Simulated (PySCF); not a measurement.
# AlH3Br− (SMILES [AlH3-][Br]) at 6 levels

Aim: a comparison of 6 runs (B2PLYP/STO-3G, B3LYP/STO-3G, M06-2X/STO-3G, PBE/STO-3G, PBE0/STO-3G, SVWN5/STO-3G) of AlH3Br−. 

The results are computed with PySCF 2.14.0.

27 further runs of the same task are left out: 18 for a known fault of the program, 1 that didn't finish, 8 set aside as unsound or not needed.

## 1. The structure to begin with

AlH3Br− has 5 atoms, charge -1, and is taken as a singlet. As SMILES, `[AlH3-][Br]`. Geometry: a GFN2-xTB relaxation, a rough one for these elements and not checked as a minimum.

Bond lengths: Al1–Br2 2.304 Å, Al1–H3 1.604 Å, Al1–H4 1.604 Å, Al1–H5 1.604 Å. Angles: Br2–Al1–H3 106.9°, Br2–Al1–H4 106.9°, Br2–Al1–H5 106.9°, H3–Al1–H4 112.0°, H3–Al1–H5 111.9°, H4–Al1–H5 111.9°.

## 2. The energy at B2PLYP/STO-3G (run 1)

calc.py

```python
from pyscf import gto, dft, mp

mol = gto.M(
    atom='''
Al     0.211441    -0.002910    -0.269078
Br    -2.484215     0.038664     3.150721
H      0.253412     2.811119    -1.395053
H     -0.913739    -2.000483    -2.251646
H      2.933101    -0.846389     0.765056
''',
    basis='sto-3g',
    spin=0,
    unit='bohr',
    verbose=4,
    max_memory=1860,
    charge=-1,
)

mf = dft.RKS(mol)
mf.xc = '0.53*HF + 0.47*B88, 0.73*LYP'
mf.grids.level = 5
mf.conv_tol = 1e-10
mf.kernel()
if not mf.converged:
    mf = mf.newton().run(mf.mo_coeff, mf.mo_occ)

pt = mp.MP2(mf, frozen=14).run()
energy = mf.e_tot + 0.27 * pt.e_corr
print('PT2 part  %.8f' % (0.27 * pt.e_corr))
print(f'total energy: {energy:.8f} hartree')
```

The run is started by

```sh
$ OMP_NUM_THREADS=1 python calc.py
```

The log of the run:

```text
PySCF version 2.14.0

[... 69 lines left out ...]
converged SCF energy = -2786.79031534922
[... 1 line left out ...]
******** <class 'pyscf.mp.mp2.RMP2'> ********
nocc = 12, nmo = 16
frozen orbitals 14
E(RMP2) = -2786.8384357188  E_corr = -0.048120369583782
E(SCS-RMP2) = -2786.84665041448  E_corr = -0.056335065256576
E_corr(same-spin) = -0.00162620566611042
E_corr(oppo-spin) = -0.0464941639176715
PT2 part  -0.01299250
total energy: -2786.80330785 hartree
```

Run time: 3.3 s. Hardware: 1 thread of Arm Neoverse V2, shared host; peak memory 0.24 GiB.

## 3. The energy at B3LYP/STO-3G (run 2)

input.py

```python
from pyscf import gto, dft

mol = gto.Mole()
mol.atom = '''
Al       0.111890      -0.001540      -0.142390
Br      -1.314590       0.020460       1.667290
H        0.134100       1.487580      -0.738230
H       -0.483530      -1.058610      -1.191520
H        1.552130      -0.447890       0.404850
'''
mol.max_memory = 1860
mol.charge = -1
mol.spin = 0
mol.verbose = 4
mol.basis = 'sto-3g'
mol.build()

calc0 = dft.RKS(mol, xc='b3lyp')
calc0.grids.level = 5
calc0.conv_tol = 1e-10
calc0.kernel()
if not calc0.converged:
    calc0 = calc0.newton().run(calc0.mo_coeff, calc0.mo_occ)

energy = calc0.e_tot
print('E = %.10f Eh' % energy)
```

The run is started by

```sh
$ OMP_NUM_THREADS=1 python input.py
```

The log of the run:

```text
PySCF version 2.14.0

[... 67 lines left out ...]
converged SCF energy = -2787.28159924952
E = -2787.2815992495 Eh
```

Run time: 3.6 s. Hardware: 1 thread of Arm Neoverse V2, shared host; peak memory 0.24 GiB.

## 4. The energy at M06-2X/STO-3G (run 3)

calc.py

```python
from pyscf import gto, dft

mol = gto.Mole()
mol.atom = '''
Al   0.111890  -0.001540  -0.142390
Br  -1.314590   0.020460   1.667290
H    0.134100   1.487580  -0.738230
H   -0.483530  -1.058610  -1.191520
H    1.552130  -0.447890   0.404850
'''
mol.max_memory = 1860
mol.charge = -1
mol.spin = 0
mol.basis = 'sto-3g'
mol.verbose = 4
mol.build()

myscf = dft.RKS(mol, xc='m06-2x')
myscf.conv_tol = 1e-10
myscf.grids.level = 5
myscf.kernel()
if not myscf.converged:
    myscf = myscf.newton().run(myscf.mo_coeff, myscf.mo_occ)

e_final = myscf.e_tot
print('Final energy', e_final)
```

The run is started by

```sh
$ OMP_NUM_THREADS=1 python calc.py
```

The log of the run:

```text
PySCF version 2.14.0

[... 68 lines left out ...]
converged SCF energy = -2787.31775976764
Final energy -2787.3177597676377
```

Run time: 4.5 s. Hardware: 1 thread of Arm Neoverse V2, shared host; peak memory 0.24 GiB.

Runs 4 to 5 aren't shown in full; the table further down has their settings and results.

## 5. The energy at SVWN5/STO-3G (run 6)

run.py

```python
from pyscf import gto, dft

molecule = gto.M(
    atom='''
Al     0.211441    -0.002910    -0.269078
Br    -2.484215     0.038664     3.150721
H      0.253412     2.811119    -1.395053
H     -0.913739    -2.000483    -2.251646
H      2.933101    -0.846389     0.765056
''',
    verbose=3,
    max_memory=1860,
    unit='bohr',
    charge=-1,
    basis='sto-3g',
)

mf = dft.RKS(molecule)
mf.xc = 'svwn'
mf.grids.level = 5
mf.conv_tol = 1e-10
mf.kernel()
if not mf.converged:
    mf = mf.newton().run(mf.mo_coeff, mf.mo_occ)

etot = mf.e_tot
print(f'total energy: {etot:.8f} hartree')
```

The run is started by

```sh
$ OMP_NUM_THREADS=1 python run.py
```

The log of the run:

```text
converged SCF energy = -2782.38374715403
total energy: -2782.38374715 hartree
```

Run time: 1.9 s. Hardware: 1 thread of Arm Neoverse V2, shared host; peak memory 0.15 GiB.

## 6. Overview of the runs

```
run          level  frozen core orbitals   energy (Eh)  HOMO energy (eV)  LUMO energy (eV)  HOMO–LUMO gap (eV)  wall time
  1  B2PLYP/STO-3G                    14  -2786.803308              0.79             16.36               15.57      3.3 s
  2   B3LYP/STO-3G                     –  -2787.281599              2.30             14.38               12.08      3.6 s
  3  M06-2X/STO-3G                     –  -2787.317760              0.74             15.58               14.84      4.5 s
  4     PBE/STO-3G                     –  -2786.674995              3.48             13.55               10.07      3.3 s
  5    PBE0/STO-3G                     –  -2786.944188              2.00             14.69               12.69      3.3 s
  6   SVWN5/STO-3G                     –  -2782.383747              3.57             13.51                9.94      1.9 s
```

## 7. Summary of results

| quantity | value |
| --- | --- |
| run 6: total energy | -2782.38375 Eh |
| run 6: HOMO energy | 3.57 eV |
| run 6: LUMO energy | 13.51 eV |
| run 6: HOMO–LUMO gap (to an unbound level, set by the basis) | 9.94 eV |

In words: The HOMO–LUMO gap runs from 9.94 eV (SVWN5/STO-3G) to 15.57 eV (B2PLYP/STO-3G). The empty levels of an anion lie above zero and hang on the basis. A double hybrid's value is that of its SCF part. Totals of different functionals can't be ranked against each other. In runs 1, 2, 3, 4, 5, 6 the HOMO lies above zero, so the outermost electron may be held by the basis alone. In runs 1, 2, 3, 4, 5, 6 the basis is minimal, so the values are rough. All runs together took 20 s, the longest 4.5 s.
